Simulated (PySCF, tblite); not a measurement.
# C₄H₃BrCl radical: geometry, infrared bands and EPR parameters

Wanted: the infrared bands and EPR parameters of C₄H₃BrCl radical (`[H]/[C]=C(\Br)C(=C)Cl`), by calculation.

Programs: tblite 0.8.0 and PySCF 2.14.0, with density-fitted response routines of our own. Each step states its level of theory. These are calculated values for one molecule in the gas phase, unless marked as measured. Atoms are numbered from 0 throughout.

**1. Starting geometry**

9 atoms, charge 0, multiplicity 2; geometry from: force field or distance geometry start.

Bonds of the start (Å): C0–C1 1.32, C1–Br2 1.86, C1–C3 1.45, C3–C4 1.33, C3–Cl5 1.75, C0–H6 1.06, C4–H7 1.09, C4–H8 1.08.

**2. Relaxing the molecule with GFN2-xTB**

What the job is given:

```
{"job": {"kind": "relax", "xc": "GFN2-xTB", "basis": "xTB"}, "charge": 0, "multiplicity": 2}
C      1.806100    -0.465600     0.806500
C      0.853100    -0.274300    -0.082800
Br     1.414900    -0.673000    -1.805800
C     -0.484000     0.189700     0.238700
C     -1.476300     0.382200    -0.627300
Cl    -0.862700     0.507900     1.921800
H      2.563200    -0.608300     1.529400
H     -1.353300     0.219800    -1.694800
H     -2.447500     0.727700    -0.310800
```

On the command line:

```console
OMP_NUM_THREADS=1 python probes_run.py task.json out
```

The driver reads the jobs from task.json and runs them one after another.

**Question.** This job is followed by: GFN2-xTB harmonic vibrations, gas phase; UKS B3LYP, def2-TZVP-core on Br, pcH-1 on C Cl H, non-relativistic, mean-field spin-orbit, GIAO. Predict these results of the whole session: strongest single infrared mode (GFN2-xTB); zero-point energy (GFN2-xTB); g(iso) (B3LYP); ⟨S²⟩; largest a(iso); potential on the surface of density 0.002 e/bohr³, 1st and 99th percentile; property runs in this session.

**Answer**, as computed:

| quantity | value |
| --- | --- |
| strongest single infrared mode (GFN2-xTB) | 1606 cm⁻¹, 189 km/mol |
| zero-point energy (GFN2-xTB) | 31.6 kcal/mol |
| g(iso) (B3LYP) | 4.70138 |
| ⟨S²⟩ | 0.752 (exact 0.75) |
| largest a(iso) | 79Br on Br2, -114.2 MHz |
| potential on the surface of density 0.002 e/bohr³, 1st and 99th percentile | -0.43 V and 1.72 V |
| property runs in this session | 1, of which 0 failed and 1 gave unsound results |

Relaxing lowered the energy by 0.902 eV in 46 steps; the close pair that moved most is C1–Br2, from 1.856 to 3.762 Å. The frame itself reshapes: C1···Br2 goes from 1.86 to 3.76 Å. The lowest mode is slightly imaginary (6i cm⁻¹), a soft motion within the noise of the Hessian, so the minimum is not strictly shown. The strongest single mode, at 1606 cm⁻¹, moves mainly C3 and C4. GFN2-xTB is a fitted tight-binding method: band positions and strengths are rough. Its intensities can rank the bands wrongly. The structure rearranged or came apart on optimisation; the results belong to the end geometry, not to the formula as drawn. Most of the unpaired spin sits on Br2 (0.94 e). The isotropic g lies 2699.1 ppt above the free-electron value. These values are not to be trusted: the run shows nearly degenerate orbitals, where second-order g theory doesn't apply. The hyperfine terms hold no scalar relativity, which the heavier nuclei need. Their spin-orbit part is missing too, as the state is near-degenerate. The conformer search found further structures of the same energy, which may be mirror or relabelled copies of this one.

Wall-clock with 9 atoms in the input: PySCF, 97 s, on one thread of AMD EPYC 7B13. The hosts were shared with other jobs, which can slow a run.
